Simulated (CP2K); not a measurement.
**One shape, several levels: C2H6AlF (SMILES [CH3][Al]([CH3])[F])**

Wanted: a comparison of 3 runs (B3LYP/6-31G*, PBE0/TZV2P-MOLOPT-PBE0-GTH, revPBE-D3(BJ)/TZV2P-MOLOPT-PBE-GTH) of C2H6AlF. 

The results are computed with CP2K 2026.2.

6 further runs of the same task are left out: 1 that didn't finish, 5 set aside as unsound or not needed.

## 1. The molecule

C2H6AlF has 10 atoms, charge 0, and is taken as a singlet. As SMILES, `[CH3][Al]([CH3])[F]`. The coordinates come from a PBE0-D4/def2-TZVP relaxation.

Bond lengths: C1–Al2 1.943 Å, Al2–C3 1.942 Å, Al2–F4 1.659 Å, C1–H5 1.092 Å, C1–H6 1.095 Å, C1–H7 1.095 Å, C3–H8 1.095 Å, C3–H9 1.093 Å, C3–H10 1.095 Å. Some angles: C1–Al2–C3 126.3°, C1–Al2–F4 117.4°, C3–Al2–F4 116.3°, Al2–C1–H5 112.4°, Al2–C1–H6 110.9°, Al2–C1–H7 111.1°, Al2–C3–H8 110.9°, Al2–C3–H9 112.6°, Al2–C3–H10 110.9°, H5–C1–H6 107.9°.

## 2. The energy at B3LYP/6-31G(d) (spherical functions) (run 1)

calc.inp reads:

```
&GLOBAL
  PROJECT calc
  RUN_TYPE ENERGY
  PRINT_LEVEL MEDIUM
&END GLOBAL

&FORCE_EVAL
  METHOD QS
  &DFT
    BASIS_SET_FILE_NAME ./6_31gs.basis
    POTENTIAL_FILE_NAME POTENTIAL
    &QS
      METHOD GAPW
      EPS_DEFAULT 1.0E-10
    &END QS
    &MGRID
      CUTOFF 280
      REL_CUTOFF 50
      NGRIDS 4
    &END MGRID
    &POISSON
      PERIODIC NONE
      POISSON_SOLVER MULTIPOLE
    &END POISSON
    &SCF
      SCF_GUESS ATOMIC
      EPS_SCF 1.0E-07
      MAX_SCF 80
      ADDED_MOS 3
      &DIAGONALIZATION
        ALGORITHM STANDARD
      &END DIAGONALIZATION
      &MIXING
        METHOD DIRECT_P_MIXING
        ALPHA 0.4
      &END MIXING
    &END SCF
    &XC
      &XC_FUNCTIONAL
        &HYB_GGA_XC_B3LYP
        &END HYB_GGA_XC_B3LYP
      &END XC_FUNCTIONAL
      &HF
        FRACTION 0.2
        &SCREENING
          EPS_SCHWARZ 1.0E-10
        &END SCREENING
        &MEMORY
          MAX_MEMORY 1050
        &END MEMORY
      &END HF
    &END XC
    &PRINT
      &MOMENTS
        PERIODIC F
        REFERENCE COM
        MAX_MOMENT 1
      &END MOMENTS
      &MO ON
        ENERGIES T
        OCCUPATION_NUMBERS T
        NDIGITS 6
        &EACH
          QS_SCF 0
        &END EACH
        ADD_LAST NUMERIC
      &END MO
      &LOWDIN ON
      &END LOWDIN
      &HIRSHFELD OFF
      &END HIRSHFELD
    &END PRINT
  &END DFT
  &SUBSYS
    &CELL
      ABC 9.8 10.7 10.6
      PERIODIC NONE
    &END CELL
    &COORD
      UNIT bohr
      C     -1.0709078     2.6694271    -1.6223299
      Al    -0.5453750    -0.8414950    -0.6884272
      C      1.5017654    -2.0656596     2.1017534
      F     -1.9791102    -3.0246956    -2.4213061
      H     -2.2381916     2.8669035    -3.3125009
      H     -1.9917713     3.7102883    -0.0884392
      H      0.7315130     3.6231719    -1.9724961
      H      0.3579141    -3.1685038     3.4264514
      H      2.3995742    -0.5363043     3.1596221
      H      2.9918144    -3.3302643     1.4237197
    &END COORD
    &TOPOLOGY
      &CENTER_COORDINATES
      &END CENTER_COORDINATES
    &END TOPOLOGY
    &KIND C
      BASIS_SET 6-31Gs
      POTENTIAL ALL
      LEBEDEV_GRID 194
      RADIAL_GRID 100
    &END KIND
    &KIND Al
      BASIS_SET 6-31Gs
      POTENTIAL ALL
      LEBEDEV_GRID 194
      RADIAL_GRID 100
    &END KIND
    &KIND F
      BASIS_SET 6-31Gs
      POTENTIAL ALL
      LEBEDEV_GRID 194
      RADIAL_GRID 100
    &END KIND
    &KIND H
      BASIS_SET 6-31Gs
      POTENTIAL ALL
      LEBEDEV_GRID 194
      RADIAL_GRID 100
    &END KIND
  &END SUBSYS
&END FORCE_EVAL
```

The run is started by

```
$ OMP_NUM_THREADS=1 cp2k.psmp -i calc.inp > calc.out 2>&1
```

The log of the run:

```text
CP2K| version string:                                       CP2K version 2026.2
[...]
 GLOBAL| Method name                                                        CP2K
[...]
 GLOBAL| Run type                                                         ENERGY
[...]
 DFT| Spin restricted Kohn-Sham (RKS) calculation                            RKS
 DFT| Multiplicity                                                             1
[...]
 DFT| Charge                                                                   0
[...]
 FUNCTIONAL| HYB_GGA_XC_B3LYP:
[...]
 QS| Method:                                                                GAPW
[...]
 QS| Density cutoff [a.u.]:                                                140.0
[...]
 QS| Relative density cutoff [a.u.]:                                        25.0
[...]
                             - Atoms:                                         10
[...]
                             - Spherical basis functions:                     72
[...]
 Number of electrons:                                                         40
[...]
     1 P_Mix/Diag. 0.40E+00    6.0     0.64868645      -422.3689117773 -4.22E+02
[...]
    14 DIIS/Diag.  0.11E-06    2.3     0.00000002      -422.1871902934 -5.68E-14
  *** SCF run converged in    14 steps ***
[...]
  Overlap energy of the core charge distribution:               0.00000476288863
  Self energy of the core charge distribution:               -277.19399292008450
  Core Hamiltonian energy:                                   -149.04789842714010
  Hartree energy:                                              74.71206213147866
  Exchange-correlation energy:                                -11.66569135442827
  Hartree-Fock Exchange energy:                                -8.16506827171718
[...]
  Dipole moment [Debye]
    X=  0.8253341E+00 Y=  0.1243596E+01 Z=  0.9958401E+00  Total=      1.7942700
 ENERGY| Total FORCE_EVAL ( QS ) energy [hartree]           -422.187190293413380
[...]
```

Run time: 39 s. Hardware: 1 thread of Intel Xeon at 2.70GHz, shared host; peak memory 0.64 GiB.

## 3. The energy at PBE0/TZV2P-MOLOPT-PBE0-GTH (core potential) (run 2)

job.inp reads:

```
&FORCE_EVAL
  METHOD QUICKSTEP
  &DFT
    BASIS_SET_FILE_NAME BASIS_MOLOPT_UZH
    BASIS_SET_FILE_NAME BASIS_ADMM_UZH
    POTENTIAL_FILE_NAME POTENTIAL_UZH
    &QS
      METHOD GPW
      EPS_DEFAULT 1.0E-10
    &END QS
    &MGRID
      CUTOFF 400
      REL_CUTOFF 50
      NGRIDS 4
    &END MGRID
    &POISSON
      PERIODIC NONE
      POISSON_SOLVER MULTIPOLE
    &END POISSON
    &SCF
      SCF_GUESS ATOMIC
      EPS_SCF 1.0E-06
      MAX_SCF 50
      &OT
        MINIMIZER DIIS
        PRECONDITIONER FULL_SINGLE_INVERSE
      &END OT
      &OUTER_SCF
        EPS_SCF 1.0E-06
        MAX_SCF 5
      &END OUTER_SCF
    &END SCF
    &XC
      &XC_FUNCTIONAL
        &PBE
          SCALE_X 0.75
          SCALE_C 1.0
        &END PBE
      &END XC_FUNCTIONAL
      &HF
        FRACTION 0.25
        &SCREENING
          EPS_SCHWARZ 1.0E-09
        &END SCREENING
        &MEMORY
          MAX_MEMORY 1050
        &END MEMORY
      &END HF
    &END XC
    &AUXILIARY_DENSITY_MATRIX_METHOD
      ADMM_TYPE ADMMS
      EXCH_CORRECTION_FUNC PBEX
    &END AUXILIARY_DENSITY_MATRIX_METHOD
    &PRINT
      &MOMENTS
        PERIODIC F
        REFERENCE COM
        MAX_MOMENT 1
      &END MOMENTS
      &MO_CUBES
        NLUMO 3
        NHOMO -1
        WRITE_CUBE F
      &END MO_CUBES
      &HIRSHFELD OFF
      &END HIRSHFELD
    &END PRINT
  &END DFT
  &SUBSYS
    &CELL
      ABC 9.8 10.7 10.6
      PERIODIC NONE
    &END CELL
    &COORD
      UNIT bohr
      C     -1.0709078     2.6694271    -1.6223299
      Al    -0.5453750    -0.8414950    -0.6884272
      C      1.5017654    -2.0656596     2.1017534
      F     -1.9791102    -3.0246956    -2.4213061
      H     -2.2381916     2.8669035    -3.3125009
      H     -1.9917713     3.7102883    -0.0884392
      H      0.7315130     3.6231719    -1.9724961
      H      0.3579141    -3.1685038     3.4264514
      H      2.3995742    -0.5363043     3.1596221
      H      2.9918144    -3.3302643     1.4237197
    &END COORD
    &TOPOLOGY
      &CENTER_COORDINATES
      &END CENTER_COORDINATES
    &END TOPOLOGY
    &KIND C
      BASIS_SET ORB TZV2P-MOLOPT-PBE0-GTH-q4
      BASIS_SET AUX_FIT admm-tzp-q4
      POTENTIAL GTH-PBE0-q4
    &END KIND
    &KIND Al
      BASIS_SET ORB TZV2P-MOLOPT-PBE0-GTH-q3
      BASIS_SET AUX_FIT admm-tzp-q3
      POTENTIAL GTH-PBE0-q3
    &END KIND
    &KIND F
      BASIS_SET ORB TZV2P-MOLOPT-PBE0-GTH-q7
      BASIS_SET AUX_FIT admm-tzp-q7
      POTENTIAL GTH-PBE0-q7
    &END KIND
    &KIND H
      BASIS_SET ORB TZV2P-MOLOPT-PBE0-GTH-q1
      BASIS_SET AUX_FIT admm-tzp-q1
      POTENTIAL GTH-PBE0-q1
    &END KIND
  &END SUBSYS
&END FORCE_EVAL

&GLOBAL
  PROJECT job
  RUN_TYPE ENERGY
  PRINT_LEVEL MEDIUM
&END GLOBAL
```

The run is started by

```
$ OMP_NUM_THREADS=1 cp2k.psmp job.inp > job.out
```

The log of the run:

```text
CP2K| version string:                                       CP2K version 2026.2
[...]
 GLOBAL| Method name                                                        CP2K
[...]
 GLOBAL| Run type                                                         ENERGY
[...]
 DFT| Spin restricted Kohn-Sham (RKS) calculation                            RKS
 DFT| Multiplicity                                                             1
[...]
 DFT| Charge                                                                   0
[...]
 FUNCTIONAL| PBE:
 QS| Method:                                                                 GPW
[...]
 QS| Density cutoff [a.u.]:                                                200.0
[...]
 QS| Relative density cutoff [a.u.]:                                        25.0
[...]
                             - Atoms:                                         10
[...]
                             - Spherical basis functions:                    200
[...]
 Number of electrons:                                                         24
[...]
     1 OT DIIS     0.80E-01    6.5     0.15812645       -37.0267202602 -3.70E+01
[...]
    48 OT DIIS     0.80E-01    4.0     0.00000097       -41.2937732565 -9.50E-10
  *** SCF run converged in    48 steps ***
[...]
  Overlap energy of the core charge distribution:               0.00000191002605
  Self energy of the core charge distribution:               -106.07628676663455
  Core Hamiltonian energy:                                     30.73411277241495
  Hartree energy:                                              45.17463133401648
  Exchange-correlation energy:                                 -8.55961689284489
  Hartree-Fock Exchange energy:                                -2.56661561347526
  Total energy:                                               -41.29377325649723
[...]
  Dipole moment [Debye]
    X=  0.9047671E+00 Y=  0.1375034E+01 Z=  0.1084873E+01  Total=      1.9713632
[...]
 HOMO - LUMO gap [eV] :    7.699433
 ENERGY| Total FORCE_EVAL ( QS ) energy [hartree]            -41.293773256497232
[...]
```

It took 3.6 min on 1 thread of Intel Xeon at 2.70GHz, shared host; peak memory 1.1 GiB.

## 4. A single-point energy at revPBE-D3(BJ)/TZV2P-MOLOPT-PBE-GTH (core potential) (run 3)

calc.inp reads:

```
&GLOBAL
 PROJECT calc
 RUN_TYPE ENERGY
 PRINT_LEVEL MEDIUM
&END GLOBAL

&FORCE_EVAL
 METHOD QUICKSTEP
 &DFT
  BASIS_SET_FILE_NAME BASIS_MOLOPT_UZH
  POTENTIAL_FILE_NAME POTENTIAL_UZH
  CHARGE 0
  MULTIPLICITY 1
  &QS
   METHOD GPW
   EPS_DEFAULT 1.0E-10
  &END QS
  &MGRID
   CUTOFF 400
   REL_CUTOFF 50
   NGRIDS 4
  &END MGRID
  &POISSON
   PERIODIC NONE
   POISSON_SOLVER MULTIPOLE
  &END POISSON
  &SCF
   SCF_GUESS ATOMIC
   EPS_SCF 1.0E-06
   MAX_SCF 100
   ADDED_MOS 5
   &DIAGONALIZATION
    ALGORITHM STANDARD
   &END DIAGONALIZATION
   &MIXING
    METHOD BROYDEN_MIXING
    ALPHA 0.3
    NBUFFER 8
   &END MIXING
  &END SCF
  &XC
   &XC_FUNCTIONAL
    &PBE
     PARAMETRIZATION REVPBE
    &END PBE
   &END XC_FUNCTIONAL
   &VDW_POTENTIAL
    POTENTIAL_TYPE PAIR_POTENTIAL
    &PAIR_POTENTIAL
     TYPE DFTD3(BJ)
     PARAMETER_FILE_NAME dftd3.dat
     REFERENCE_FUNCTIONAL revPBE
     R_CUTOFF 15
    &END PAIR_POTENTIAL
   &END VDW_POTENTIAL
  &END XC
  &PRINT
   &MOMENTS
    PERIODIC F
    REFERENCE COM
    MAX_MOMENT 1
   &END MOMENTS
   &MO ON
    ENERGIES T
    OCCUPATION_NUMBERS T
    NDIGITS 6
    &EACH
     QS_SCF 0
    &END EACH
    ADD_LAST NUMERIC
   &END MO
   &HIRSHFELD OFF
   &END HIRSHFELD
  &END PRINT
 &END DFT
 &SUBSYS
  &CELL
   ABC [angstrom] 9.8 10.7 10.6
   PERIODIC NONE
  &END CELL
  &COORD
   SCALED T
   C    0.42182653   0.62262150   0.41616509
   Al   0.45020408   0.44898598   0.46278774
   C    0.56074490   0.38844393   0.60208019
   F    0.37278571   0.34101402   0.37627830
   H    0.35879592   0.63238785   0.33178774
   H    0.37210204   0.67409813   0.49274057
   H    0.51915306   0.66978972   0.39868396
   H    0.49897959   0.33390187   0.66821226
   H    0.60922449   0.46407944   0.65489151
   H    0.64120408   0.32590187   0.56823113
  &END COORD
  &KIND C
   BASIS_SET TZV2P-MOLOPT-PBE-GTH-q4
   POTENTIAL GTH-PBE-q4
  &END KIND
  &KIND Al
   BASIS_SET TZV2P-MOLOPT-PBE-GTH-q3
   POTENTIAL GTH-PBE-q3
  &END KIND
  &KIND F
   BASIS_SET TZV2P-MOLOPT-PBE-GTH-q7
   POTENTIAL GTH-PBE-q7
  &END KIND
  &KIND H
   BASIS_SET TZV2P-MOLOPT-PBE-GTH-q1
   POTENTIAL GTH-PBE-q1
  &END KIND
 &END SUBSYS
&END FORCE_EVAL
```

The run is started by

```
$ OMP_NUM_THREADS=1 cp2k.psmp -i calc.inp > calc.out 2>&1
```

The log of the run:

```text
CP2K| version string:                                       CP2K version 2026.2
[...]
 GLOBAL| Method name                                                        CP2K
[...]
 GLOBAL| Run type                                                         ENERGY
[...]
 DFT| Spin restricted Kohn-Sham (RKS) calculation                            RKS
 DFT| Multiplicity                                                             1
[...]
 DFT| Charge                                                                   0
[...]
 FUNCTIONAL| PBE:
[...]
 QS| Method:                                                                 GPW
[...]
 QS| Density cutoff [a.u.]:                                                200.0
[...]
 QS| Relative density cutoff [a.u.]:                                        25.0
[...]
                             - Atoms:                                         10
[...]
                             - Spherical basis functions:                    200
[...]
 Number of electrons:                                                         24
[...]
     1 NoMix/Diag. 0.30E+00    2.2     1.72200677       -40.7264838295 -4.07E+01
[...]
    22 Broy./Diag. 0.30E+00    2.8     0.00000086       -41.3960872044  2.59E-06
  *** SCF run converged in    22 steps ***
[...]
  Overlap energy of the core charge distribution:               0.00000173358364
  Self energy of the core charge distribution:               -105.09630521594831
  Core Hamiltonian energy:                                     30.80837945974131
  Hartree energy:                                              44.12265520265915
  Exchange-correlation energy:                                -11.21725095413772
  Dispersion energy:                                           -0.01356743025681
  Total energy:                                               -41.39608720435873
[...]
  Dipole moment [Debye]
    X=  0.8852181E+00 Y=  0.1345451E+01 Z=  0.1061711E+01  Total=      1.9290101
 ENERGY| Total FORCE_EVAL ( QS ) energy [hartree]            -41.396087204358729
[...]
```

Wall time 62 s (1 thread of Intel Xeon at 2.70GHz, shared host); peak memory 1.6 GiB.

## 5. The series

```csv
run,level,core potential,scheme,energy (Eh),dipole moment (D),HOMO energy (eV),LUMO energy (eV),wall time
1,B3LYP/6-31G* (spherical functions),none,GAPW,-422.187190,1.79,-7.43,-0.33,39 s
2,PBE0/TZV2P-MOLOPT-PBE0-GTH (core potential),GTH-PBE0,GPW,-41.293773,1.97,-7.94,-0.24,3.6 min
3,revPBE-D3(BJ)/TZV2P-MOLOPT-PBE-GTH (core potential),GTH-PBE,GPW,-41.396087,1.93,-6.56,-0.93,62 s
```

## 6. What came out

```
                quantity          value
     run 3: total energy   -41.39609 Eh
    run 3: dipole moment         1.93 D
      run 3: HOMO energy       -6.56 eV
      run 3: LUMO energy       -0.93 eV
    run 3: HOMO–LUMO gap        5.63 eV
run 3: dispersion energy  -35.62 kJ/mol
```

What this shows: The dipole moment (its size) runs from 1.79 D (B3LYP/6-31G*) to 1.97 D (PBE0/TZV2P-MOLOPT-PBE0-GTH). The two ends differ in method and basis and core potential. The HOMO–LUMO gap runs from 5.63 eV (revPBE-D3(BJ)/TZV2P-MOLOPT-PBE-GTH) to 7.70 eV (PBE0/TZV2P-MOLOPT-PBE0-GTH). Totals of different functionals can't be ranked against each other. Some runs of one species differ in core potentials or relativity; totals across that change don't compare. All runs together took 5.3 min, the longest 3.6 min.
